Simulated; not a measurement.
# Te3S: structure types compared, part 4 of 4

Aim: relax 2 candidate structures of Te3S by the same steps and rank them by energy.

DFT PBE, scalar-relativistic, plane waves, PAW.

### 5 Changed: mp_grid.grid [5, 5, 5]


The input, input.yaml:

```yaml
crystal:
  lattice:
    - [5.9099853765, 0.0, 0.0]
    - [0.0, 5.9099853765, 0.0]
    - [0.0, 0.0, 5.9099853765]
  atoms:
    - { symbol: Te, position: [0.0, 0.5, 0.25] }
    - { symbol: Te, position: [0.0, 0.5, 0.75] }
    - { symbol: Te, position: [0.25, 0.0, 0.5] }
    - { symbol: Te, position: [0.75, 0.0, 0.5] }
    - { symbol: Te, position: [0.5, 0.75, 0.0] }
    - { symbol: Te, position: [0.5, 0.25, 0.0] }
    - { symbol: S, position: [0.0, 0.0, 0.0] }
    - { symbol: S, position: [0.5, 0.5, 0.5] }
basis:
  ecutwfc: 420
kpoints:
  mp_grid: { grid: [5, 5, 5] }
hamiltonian:
  xc: pbe
scf:
  occupations: { method: gaussian, width: 0.1 }
output:
  forces: true
  eigenvalues: true
  stress: true
```

Launch:

```bash
dft run input.yaml --threads 1 --pin off --max-ram 2560MiB --backend cpu --events-out ev --progress --plain --runs-dir out
```

The log of the run:

```text
Warning: RAYON_NUM_THREADS=1 ignored (pool sized by the plan → 1); use --threads N
Engine: dft, x86_64-unknown-linux-gnu
Pseudopotentials: kind: paw
Pseudopotential: Te, paw, valence charge 16, recommended cutoff 420 eV (normal), Te.paw
Pseudopotential: S, paw, valence charge 6, recommended cutoff 420 eV (normal), S.paw
Functional definition: PBE
  parameter kappa = 0.804
  parameter beta = 0.06672455060314922
  exchange = pbe_x(kappa = kappa, mu = beta*pi^2/3)
  correlation = pbe_c(beta = beta)
Crystal: 8 atoms, lattice volume = 206.424 Å³
Basis set: ecut = 420 eV, 3959 PW (Γ), exchange–correlation on 80×80×80 points (8 copies of the dense FFT grid, shifted against one another)
Bands: 65, of which v1, the nominal top of the filled ones, is band 54 counted from 1 (53 counted from 0)
Symmetry: 48 space group operations
Space group: Pm-3n (ITA 223), of the structure as read, at distance tolerance 5.9e-5 Å
k-points: 10 of 125
Non-local potential: Te, projectors of the file, l = 0: 2, l = 1: 2, l = 2: 2, l = 3: 2
Non-local potential: S, projectors of the file, l = 0: 2, l = 1: 2, l = 2: 2
PAW form: soft (Blöchl's): semilocal exchange-correlation on the pseudo side does not see the compensation charge
PAW one-centre angular grid: Te, 590 points (default); XC on 64 Gauss nodes
PAW one-centre angular grid: S, 110 points (default); XC on 64 Gauss nodes
Initial density: superposition of atomic densities (neutral atoms: chi_scale 0, normalization atom), corrected by the library's trained network
Initial wavefunctions: pseudopotential atomic-orbital guess
Functional: x = pbe(κ = 0.804, μ = 0.2195149727645171), c = pbe(β = 0.06672455060314922)
SCF iter   1: F=—  HF=-43678.221595 eV  |F-HF|=—  |Δ(HF+E_count)|=         —  Δρ=1.34e-3  dr2=5.17e-3  ethr=1.77e-3  ⟨swp⟩=9.7  Hψ=2908  notcnv=0  defer=1
preconditioner: auto → Kerker (q_TF=auto, 2.449 Å⁻¹)  [metal: Δε(μ)=0.024 eV  Ē_g=8.163 eV  σ=0.100 eV  W_gap=0.13  n_scr=56 (ndim 8)  ℏωp=17.9 eV  f_vac=0.000  D(μ)=7.16/eV (n_scr^D=56)]
SCF iter   2: F=—  HF=-43678.217227 eV  |F-HF|=—  |Δ(HF+E_count)|=   4.37e-3  Δρ=7.76e-4  dr2=1.76e-3  ethr=4.78e-6  ⟨swp⟩=2.2  Hψ=1294  notcnv=0  defer=1
SCF iter   3: F=—  HF=-43678.217568 eV  |F-HF|=—  |Δ(HF+E_count)|=   3.41e-4  Δρ=2.83e-4  dr2=2.20e-4  ethr=1.63e-6  ⟨swp⟩=2.4  Hψ=1157  notcnv=0  defer=1
SCF iter   4: F=—  HF=-43678.217595 eV  |F-HF|=—  |Δ(HF+E_count)|=   2.66e-5  Δρ=7.71e-5  dr2=1.19e-5  ethr=2.04e-7  ⟨swp⟩=2.2  Hψ=760  notcnv=0  defer=1
SCF iter   5: F=—  HF=-43678.217540 eV  |F-HF|=—  |Δ(HF+E_count)|=   5.46e-5  Δρ=1.81e-5  dr2=4.07e-7  ethr=1.10e-8  ⟨swp⟩=2.0  Hψ=1158  notcnv=0  defer=1
SCF iter   6: F=-43678.217541 eV  HF=-43678.217541 eV  |F-HF|=1.50e-9  |Δ(HF+E_count)|=   4.97e-7  Δρ=2.19e-6  dr2=7.22e-9  ethr=9.26e-11  ⟨swp⟩=10.9  Hψ=2974  notcnv=0
SCF 1 converged in 6 iterations: F = -43678.217541 eV  dr2 = 7.22e-9
SCF converged after 6 iterations
Free energy (F): -43678.217541 eV
Harris-Foulkes:  -43678.217541 eV  (|F-HF|=1.50e-9)
Internal energy: -43678.181420 eV  (E = F + TS)
E sigma→0 (E₀):  -43678.199480 eV
Entropy (-TS):   -0.036121 eV (-4.515 meV/atom)
Fermi energy:    10.493411 eV
--- Per-component energies (eV) ---
  E_band       = -1382.682342
  E_kinetic    = 1288.131668
  E_local      = -6773.891562  (includes V_loc(G=0)·N_el)
  E_nonlocal   = -1806.026149
  E_hartree    = 4493.873808
  E_xc         = -935.769531
  E_vxc        = -794.148131  (∫ρ·V_xc dr)
  E_paw        = -29171.163296  (= ΣΔE_a)
  E_vpaw       = -2284.498183  (= ΣTr[D̂ρ^β])
  E_aug_tail   = -0.001012  (compensation charges beyond the density's cutoff)
  E_ewald      = -10773.335346
  E_smearing   = -0.036121  (= −TS)
  E_closure    = 0.000000  (closes the sum)
  Σ components = -43678.217541   (vs F -43678.217541, Δ=0.00e0)
--- Forces (eV/Å), atoms counted from 1 ---
  atom   1  Te     0.00000000     0.00000000    -0.00000000
  atom   2  Te     0.00000000     0.00000000     0.00000000
  atom   3  Te     0.00000000     0.00000000     0.00000000
  atom   4  Te     0.00000000    -0.00000000     0.00000000
  atom   5  Te    -0.00000000     0.00000000     0.00000000
  atom   6  Te     0.00000000    -0.00000000     0.00000000
  atom   7  S      0.00000000     0.00000000     0.00000000
  atom   8  S     -0.00000000    -0.00000000     0.00000000
  max |Σ_I F_I| component: 1.45e-18 eV/Å
--- Stress (GPa, compression-positive) ---
        0.202159       0.000000       0.000000
       -0.000000       0.202159       0.000000
        0.000000       0.000000       0.202159
  P = ⅓ Tr σ = 0.2022 GPa (2.022 kbar)
--- Band table (eV; the first three rows and the last of 10) ---
  k-point 0: bands = ["-27.0348", "-27.0322", "-27.0322", "-26.9707", "-26.9707", "-26.9707", "-26.9599", "-26.9599", "-26.9599", "-26.9275", "-26.9275", "-26.9275", "-26.9246", "-26.9246", "-26.9246", "-26.9218", "-26.9136", "-26.9136", "-26.9131", "-26.9131", "-26.9131", "-26.9102", "-26.9085", "-26.9085", "-26.9085", "-26.9058", "-26.9058", "-26.8919", "-26.8919", "-26.8919", "-3.8128", "-1.6529", "-1.3515", "-1.3515", "-0.4866", "0.6478", "0.6478", "0.6478", "4.9407", "4.9407", "5.3083", "5.3083", "5.3083", "6.4511", "7.0806", "7.0806", "7.0806", "8.3999", "8.3999", "8.3999", "9.9271", "9.9271", "9.9271", "10.5112", "10.5112", "10.5112", "11.7647", "11.7647", "11.7647", "14.9764", "14.9764", "14.9764", "16.3206", "16.9798", "16.9798"]
  k-point 1: bands = ["-27.0339", "-27.0324", "-27.0196", "-26.9699", "-26.9690", "-26.9690", "-26.9611", "-26.9580", "-26.9580", "-26.9300", "-26.9300", "-26.9272", "-26.9254", "-26.9254", "-26.9249", "-26.9209", "-26.9142", "-26.9142", "-26.9138", "-26.9133", "-26.9133", "-26.9101", "-26.9087", "-26.9080", "-26.9080", "-26.9059", "-26.9059", "-26.9054", "-26.8917", "-26.8917", "-3.6671", "-1.8805", "-1.4292", "-1.2250", "-0.5749", "0.4507", "0.6776", "0.6776", "4.8408", "4.9590", "5.2192", "5.2192", "5.9524", "6.7508", "6.7520", "6.7520", "7.6305", "8.5419", "8.8747", "8.8747", "9.5895", "9.5895", "10.1158", "10.2037", "10.6324", "11.1032", "11.1032", "11.8039", "11.8039", "13.5194", "14.8834", "14.8834", "16.1185", "16.8862", "17.2055"]
  k-point 2: bands = ["-27.0334", "-27.0328", "-26.9846", "-26.9674", "-26.9669", "-26.9669", "-26.9639", "-26.9505", "-26.9505", "-26.9408", "-26.9390", "-26.9390", "-26.9265", "-26.9256", "-26.9252", "-26.9252", "-26.9187", "-26.9159", "-26.9158", "-26.9158", "-26.9129", "-26.9129", "-26.9099", "-26.9094", "-26.9074", "-26.9074", "-26.9060", "-26.9060", "-26.8914", "-26.8914", "-3.2418", "-2.5882", "-1.2376", "-1.0256", "-0.6280", "-0.1144", "0.7282", "0.7282", "4.8599", "5.0234", "5.0234", "5.1111", "6.6094", "6.6094", "6.6805", "8.4970", "8.4970", "8.5006", "8.5880", "8.8527", "8.9509", "9.5619", "9.9476", "10.5726", "10.5726", "11.0551", "11.4096", "11.4096", "11.8792", "11.8792", "14.7093", "14.7093", "15.8088", "17.0050", "17.0799"]
  k-point 9: bands = ["-26.9850", "-26.9845", "-26.9845", "-26.9536", "-26.9536", "-26.9520", "-26.9516", "-26.9516", "-26.9493", "-26.9415", "-26.9415", "-26.9412", "-26.9409", "-26.9409", "-26.9395", "-26.9395", "-26.9374", "-26.9369", "-26.9155", "-26.9155", "-26.9151", "-26.9149", "-26.9129", "-26.9129", "-26.9093", "-26.9093", "-26.9093", "-26.9069", "-26.9069", "-26.9069", "-2.1795", "-1.8341", "-1.4159", "-1.4159", "-1.3039", "-0.7289", "-0.7289", "-0.3595", "6.4796", "6.7681", "6.8074", "6.8074", "7.2481", "7.4101", "7.4101", "8.4240", "8.5936", "8.5936", "8.9592", "9.2255", "9.2255", "9.6257", "9.7627", "9.7627", "10.2973", "10.3990", "10.3990", "10.5903", "10.5903", "10.6689", "11.0086", "11.0086", "17.1744", "17.2635", "17.2635"]
```

Run time: 6.3 s. Hardware: 1 thread of Intel Xeon Platinum 8488C (Sapphire Rapids), shared host; peak memory 0.48 GiB.

```csv
run,ending,energy change,pressure (GPa),gap (eV),force (eV/Å),cycles,time
step 4,converged,0,0.0,0.00,0.00,-,75 s
variant,converged,+17.3 meV/atom,0.2,0.00,0.00,6,6.3 s
```

Changing the k-point mesh moves the energy by +17.3 meV/atom. Sampling errors of the energy have no fixed sign. The variant is not converged in its settings.

### 6 Candidate B: Cu3Au (L1_2) type (Pm-3m, No. 221)

The structure is cubic, space group Pm-3m (No. 221). The conventional cell has a = 4.891 Å, b = 4.891 Å, c = 4.891 Å, α = 90.00°, β = 90.00°, γ = 90.00°. Te (site symmetry 4/mmm) has 8 Te at 3.46 Å and 4 S at 3.46 Å as nearest neighbours. Around S (site symmetry m-3m) lie 12 Te at 3.46 Å.

```cif
data_structure
_symmetry_space_group_name_H-M 'P 1'
_symmetry_Int_Tables_number 1
_cell_length_a 4.8912
_cell_length_b 4.8912
_cell_length_c 4.8912
_cell_angle_alpha 90.000
_cell_angle_beta 90.000
_cell_angle_gamma 90.000
_cell_volume 117.02
loop_
_atom_site_label
_atom_site_type_symbol
_atom_site_fract_x
_atom_site_fract_y
_atom_site_fract_z
_atom_site_occupancy
Te1 Te 0.00000 0.50000 0.50000 1
Te2 Te 0.50000 0.00000 0.50000 1
Te3 Te 0.50000 0.50000 0.00000 1
S1 S 0.00000 0.00000 0.00000 1
```

### 7 Probe: one point at the start (candidate B)

The input, input.yaml:

```yaml
crystal:
  lattice:
    - [4.8912235307, 0.0, 0.0]
    - [0.0, 4.8912235307, 0.0]
    - [0.0, 0.0, 4.8912235307]
  atoms:
    - { symbol: Te, position: [0.0, 0.5, 0.5] }
    - { symbol: Te, position: [0.5, 0.0, 0.5] }
    - { symbol: Te, position: [0.5, 0.5, 0.0] }
    - { symbol: S, position: [0.0, 0.0, 0.0] }
basis:
  ecutwfc: 420
kpoints:
  mp_grid: { grid: [4, 4, 4] }
hamiltonian:
  xc: pbe
scf:
  occupations: { method: gaussian, width: 0.1 }
  lower_state_search: "off"
output:
  forces: true
  stress: true
  eigenvalues: true
```

Launch:

```bash
dft run input.yaml --threads 1 --pin off --max-ram 2560MiB --backend cpu --events-out ev --progress --plain --runs-dir out
```

The log of the run, cut to the lines that bear on the results:

```text
[...]
SCF converged after 8 iterations
Free energy (F): -21839.230500 eV
[...]
E sigma→0 (E₀):  -21839.208238 eV
Entropy (-TS):   -0.044523 eV (-11.131 meV/atom)
Fermi energy:    8.350831 eV
[...]
--- Forces (eV/Å), atoms counted from 1 ---
  atom   1  Te     0.00000000    -0.00000000     0.00000000
  atom   2  Te     0.00000000    -0.00000000     0.00000000
  atom   3  Te     0.00000000     0.00000000    -0.00000000
  atom   4  S     -0.00000000     0.00000000     0.00000000
[...]
--- Stress (GPa, compression-positive) ---
       -6.051223      -0.000000       0.000000
       -0.000000      -6.051223      -0.000000
        0.000000       0.000000      -6.051223
  P = ⅓ Tr σ = -6.0512 GPa (-60.512 kbar)
--- Band table (eV; the first three rows and the last of 10) ---
[...]
```

Wall time 2.2 s (1 thread of Intel Xeon Platinum 8488C (Sapphire Rapids), shared host); peak memory 0.39 GiB.

Read-out: pressure -6.1 GPa, largest force 0.00 eV/Å, gap on this mesh none (metal). With stress or forces this large, a rough relaxation on a coarse mesh goes ahead of the careful one.

### 8 Rough relaxation on the coarse mesh (candidate B)

input.yaml: that of step 7 with these lines changed.

```diff
@@ -23 +23,6 @@
   eigenvalues: true
+relax:
+  adjacent_minimum: "off"
+  f_tol: 0.04
+  max_steps: 70
+  cell: { stress_tol: 0.4 }
```

Launch:

```bash
dft run input.yaml --threads 1 --pin off --max-ram 2560MiB --backend cpu --events-out ev --progress --plain --runs-dir out
```

The log of the run, cut to the lines that bear on the results:

```text
Warning: RAYON_NUM_THREADS=1 ignored (pool sized by the plan → 1); use --threads N
[...]
[... 4 set-up lines as earlier in the session ...]
[...]
Crystal: 4 atoms, lattice volume = 117.018 Å³
[...]
  cell:  # Å, volume = 100.7248 Å³
    - [4.652776383578375, -9.629649721936181e-34, 5.135813185032629e-34]
    - [-9.629649721936181e-34, 4.652776383578375, 0.0]
    - [5.135813185032629e-34, 0.0, 4.652776383578375]
  atoms:
    - { symbol: Te, position: [2.789077965281738e-35, 0.5, 0.5] }
    - { symbol: Te, position: [0.5, -1.435554835071493e-36, 0.5] }
    - { symbol: Te, position: [0.5, 0.5, 0.0] }
    - { symbol: S, position: [2.789077965281739e-35, 4.306664505214451e-36, -1.3125072777796423e-35] }
```

It took 6.7 s on 1 thread of Intel Xeon Platinum 8488C (Sapphire Rapids), shared host; peak memory 0.41 GiB.

Step by step:

```csv
step,energy from step 1 (eV/cell),largest force component (eV/Å),pressure (GPa),volume (Å³)
1,0.0000,0.0000,-6.05,117.02
2,-0.3652,0.0000,-0.28,100.72
3,-0.3629,0.0000,-0.28,100.72
```

Step 1 is the start. Step 3 repeats the geometry before it on a plane-wave basis chosen anew for that cell, so its energy need not be comparable with the rows above.

|  | before | after | change |
| --- | --- | --- | --- |
| a (Å) | 4.891 | 4.653 | -4.9 % |
| b (Å) | 4.891 | 4.653 | -4.9 % |
| c (Å) | 4.891 | 4.653 | -4.9 % |
| volume (Å³/atom) | 29.25 | 25.18 | -13.9 % |
| shortest distance (Å) | 3.459 | 3.290 | -4.9 % |
| space group (0.01 Å) | Pm-3m | Pm-3m | same |

Forces and stress were held to the start's 48 operations: a distortion of lower symmetry was not tested.

### 9 Relaxing cell and atoms (candidate B)

The input, input.yaml:

```yaml
crystal:
  lattice:
    - [4.6527763836, 0.0, 0.0]
    - [0.0, 4.6527763836, 0.0]
    - [0.0, 0.0, 4.6527763836]
  atoms:
    - { symbol: Te, position: [0.0, 0.5, 0.5] }
    - { symbol: Te, position: [0.5, 0.0, 0.5] }
    - { symbol: Te, position: [0.5, 0.5, 0.0] }
    - { symbol: S, position: [0.0, 0.0, 0.0] }
basis:
  ecutwfc: 420
kpoints:
  mp_grid: { grid: [10, 10, 10] }
hamiltonian:
  xc: pbe
scf:
  occupations: { method: gaussian, width: 0.1 }
output:
  forces: true
  stress: true
  eigenvalues: true
relax:
  adjacent_minimum: "off"
  f_tol: 0.01
  max_steps: 80
  cell: { stress_tol: 0.05 }
```

Launch:

```bash
dft run input.yaml --threads 1 --pin off --max-ram 2560MiB --backend cpu --events-out ev --progress --plain --runs-dir out
```

The log of the run, cut to the lines that bear on the results:

```text
Warning: RAYON_NUM_THREADS=1 ignored (pool sized by the plan → 1); use --threads N
[...]
[... 4 set-up lines as earlier in the session ...]
[...]
Crystal: 4 atoms, lattice volume = 100.725 Å³
[...]
  cell:  # Å, volume = 100.2605 Å³
    - [4.6456158323668495, 0.0, -6.419766481290786e-35]
    - [0.0, 4.6456158323668495, 4.81482486096809e-35]
    - [-6.419766481290786e-35, 4.81482486096809e-35, 4.6456158323668495]
  atoms:
    - { symbol: Te, position: [-1.7106079114250497e-40, 0.5, 0.5] }
    - { symbol: Te, position: [0.5, -1.315851506310432e-41, 0.5] }
    - { symbol: Te, position: [0.5, 0.5, -7.23718741967484e-41] }
    - { symbol: S, position: [-1.7106085231978012e-40, -9.21096584523519e-41, 8.553039777770534e-41] }
```

It took 36 s on 1 thread of Intel Xeon Platinum 8488C (Sapphire Rapids), shared host; peak memory 0.48 GiB.

Relaxation path:

```csv
step,E - E(step 1) (eV/cell),largest force component (eV/Å),pressure (GPa),volume (Å³)
1,0.0000,0.0000,-0.28,100.72
2,-0.0004,0.0000,0.14,100.03
3,-0.0005,0.0000,0.00,100.26
4,-0.0004,0.0000,0.00,100.26
```

Step 1 is the start. Step 4 repeats the geometry before it on a plane-wave basis chosen anew for that cell, so its energy need not be comparable with the rows above.

|  | before | after | change |
| --- | --- | --- | --- |
| a (Å) | 4.653 | 4.646 | -0.2 % |
| b (Å) | 4.653 | 4.646 | -0.2 % |
| c (Å) | 4.653 | 4.646 | -0.2 % |
| volume (Å³/atom) | 25.18 | 25.07 | -0.5 % |
| shortest distance (Å) | 3.290 | 3.285 | -0.2 % |
| space group (0.01 Å) | Pm-3m | Pm-3m | same |

The run keeps the 48 symmetry operations of the start, so it could not have lowered the symmetry.

### 10 Changing settings: occupations.width 0.025

The input, input.yaml:

```yaml
crystal:
  lattice:
    - [4.6456158324, 0.0, 0.0]
    - [0.0, 4.6456158324, 0.0]
    - [0.0, 0.0, 4.6456158324]
  atoms:
    - { symbol: Te, position: [0.0, 0.5, 0.5] }
    - { symbol: Te, position: [0.5, 0.0, 0.5] }
    - { symbol: Te, position: [0.5, 0.5, 0.0] }
    - { symbol: S, position: [0.0, 0.0, 0.0] }
basis:
  ecutwfc: 420
kpoints:
  mp_grid: { grid: [10, 10, 10] }
hamiltonian:
  xc: pbe
scf:
  occupations: { method: gaussian, width: 0.025 }
output:
  forces: true
  eigenvalues: true
  stress: true
```

Launch:

```bash
dft run input.yaml --threads 1 --pin off --max-ram 2560MiB --backend cpu --events-out ev --progress --plain --runs-dir out
```

The log of the run, cut to the lines that bear on the results:

```text
Warning: RAYON_NUM_THREADS=1 ignored (pool sized by the plan → 1); use --threads N
[...]
[... 4 set-up lines as earlier in the session ...]
[...]
Crystal: 4 atoms, lattice volume = 100.261 Å³
[...]
--- Forces (eV/Å), atoms counted from 1 ---
  atom   1  Te     0.00000000    -0.00000000    -0.00000000
  atom   2  Te     0.00000000    -0.00000000     0.00000000
  atom   3  Te    -0.00000000    -0.00000000    -0.00000000
  atom   4  S     -0.00000000     0.00000000    -0.00000000
[...]
--- Stress (GPa, compression-positive) ---
       -0.017162      -0.000000       0.000000
       -0.000000      -0.017162       0.000000
        0.000000       0.000000      -0.017162
  P = ⅓ Tr σ = -0.0172 GPa (-0.172 kbar)
--- Band table (eV; the first three rows and the last of 56) ---
[...]
```

It took 6.8 s on 1 thread of Intel Xeon Platinum 8488C (Sapphire Rapids), shared host; peak memory 0.46 GiB.

```csv
run,ending,energy change,pressure (GPa),gap (eV),force (eV/Å),cycles,time
step 9,converged,0,0.0,0.00,0.00,-,36 s
variant,converged,-0.1 meV/atom (σ→0),0.0,0.00,0.00,6,6.8 s
```

Changing the smearing hardly moves the energy: -0.1 meV/atom.

### 11 Results

This closing draws on all 4 parts.

Formation energies count from the elements, computed with the same settings in runs not shown here.

Rows marked E are candidates relaxed earlier by the same steps.

| candidate | start | space group at the end | atoms | volume (Å³/atom) | energy above the lowest (meV/atom) | gap on the mesh (eV) | formation energy (eV/atom) |
| --- | --- | --- | --- | --- | --- | --- | --- |
| E1 | Na3As type (P6_3/mmc, No. 194) | P6_3/mmc | 8 | 26.79 | 0.0 | 0.00 | +0.355 |
| B | Cu3Au (L1_2) type (Pm-3m, No. 221) | Pm-3m | 4 | 25.07 | 212.1 | 0.00 | +0.567 |
| A | A15 type (Pm-3n, No. 223) | Pm-3n | 8 | 25.80 | 336.6 | 0.00 | +0.692 |

What this shows: The lowest is E1, in P6_3/mmc; B follows 212 meV/atom higher. Other structures, not tried here, may lie lower. The lowest formation energy here, +0.36 eV/atom, is positive, so the elements lie lower than the structures tried; another structure of the compound can lie lower. The runs treat Te without spin-orbit coupling.
